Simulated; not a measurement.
# Ga2N2O: the cost of one run

Program: an electronic-structure code. Level of theory: DFT PBEsol, scalar-relativistic, plane waves, PAW. These are calculated values, not measurements.

2 further runs of the same task are left out: 2 set aside as unsound or not needed.

## Step 1: The structure to begin with

It takes space group F-43m (No. 216, cubic). The conventional cell has a = 4.507 Å, b = 4.507 Å, c = 4.507 Å, α = 90.00°, β = 90.00°, γ = 90.00°. Around Ga (site symmetry -43m) lie 4 N at 1.95 Å. Around N (site symmetry -43m) lie 4 Ga at 1.95 Å.

As a file:

```xyz
2
Lattice="0.0000 2.2535 2.2535 2.2535 0.0000 2.2535 2.2535 2.2535 0.0000" Properties=species:S:1:pos:R:3 pbc="T T T"
Ga    0.0000    0.0000    0.0000
N     3.3803    3.3803    3.3803
```

Source of the structure: the Materials Project (structure only).

## Step 7: Plan of the scan

Atoms count from 1 in the order of the input.

O is moved over the surface cell; relaxed at each place: the height of the adsorbate's atoms; substrate rigid; the origin of the map has the adsorbate above N3.

The axes are (1) position of O5 along the first surface vector, from above N3: 6 values from 0.000 to 0.833, periodic; (2) position of O5 along the second surface vector, from above N3: 6 values from 0.000 to 0.833, periodic.

Relaxed at each point: the height of the adsorbate's atoms; substrate rigid. Points are written as (first, second).

The two vectors of the plane (Å): (3.181, 0.000, 0.000); (-1.590, 2.755, 0.000).

(The set-up runs are not shown.)

## Step 8: Point (0/6, 0/6) of the map's two axes

input.yaml reads:

```yaml
crystal:
  lattice:
    - [3.1808233636, 0.0, 0.0]
    - [-1.5904116818, 2.7546738378, 0.0]
    - [0.0, 0.0, 18.8528331523]
  atoms:
    - { symbol: "N", position: [0.0, 0.0, 0.2121697024] }
    - { symbol: Ga, position: [0.3333333333, 0.6666666667, 0.2466092397] }
    - { symbol: "N", position: [0.3333333333, 0.6666666667, 0.3900121055] }
    - { symbol: Ga, position: [0.6666666667, 0.3333333333, 0.3862210618] }
    - { symbol: O, position: [0.3333333333, 0.6666666667, 0.4632106528], spin: 2.0 }
basis:
  ecutwfc: 420
kpoints:
  mp_grid: { grid: [9, 9, 1] }
hamiltonian:
  xc: pbesol
  pseudopotentials: { kind: paw, paw: { folder: soft_1 } }
scf:
  occupations: { method: gaussian, width: 0.05 }
output:
  forces: true
  eigenvalues: true
  populations: true
magnetization:
  spin_polarized: true
relax:
  adjacent_minimum: "off"
  f_tol: 0.025
  max_steps: 16
  constraints: [{ sites: [0, 1, 2, 3] }, { sites: [4], fix: xy }]
efield:
  axis: 3
  dipole_correction: true
  ramp_width: 0.04
```

Launch:

```sh
dft run input.yaml --threads 1 --pin off --max-ram 3072MiB --backend cpu --events-out ev --progress --plain --runs-dir out
```

Q: Estimate wall time and peak memory on 1 thread of Intel Xeon 6975P-C (Granite Rapids), shared host.

About 31 s, with a peak of 0.49 GiB.
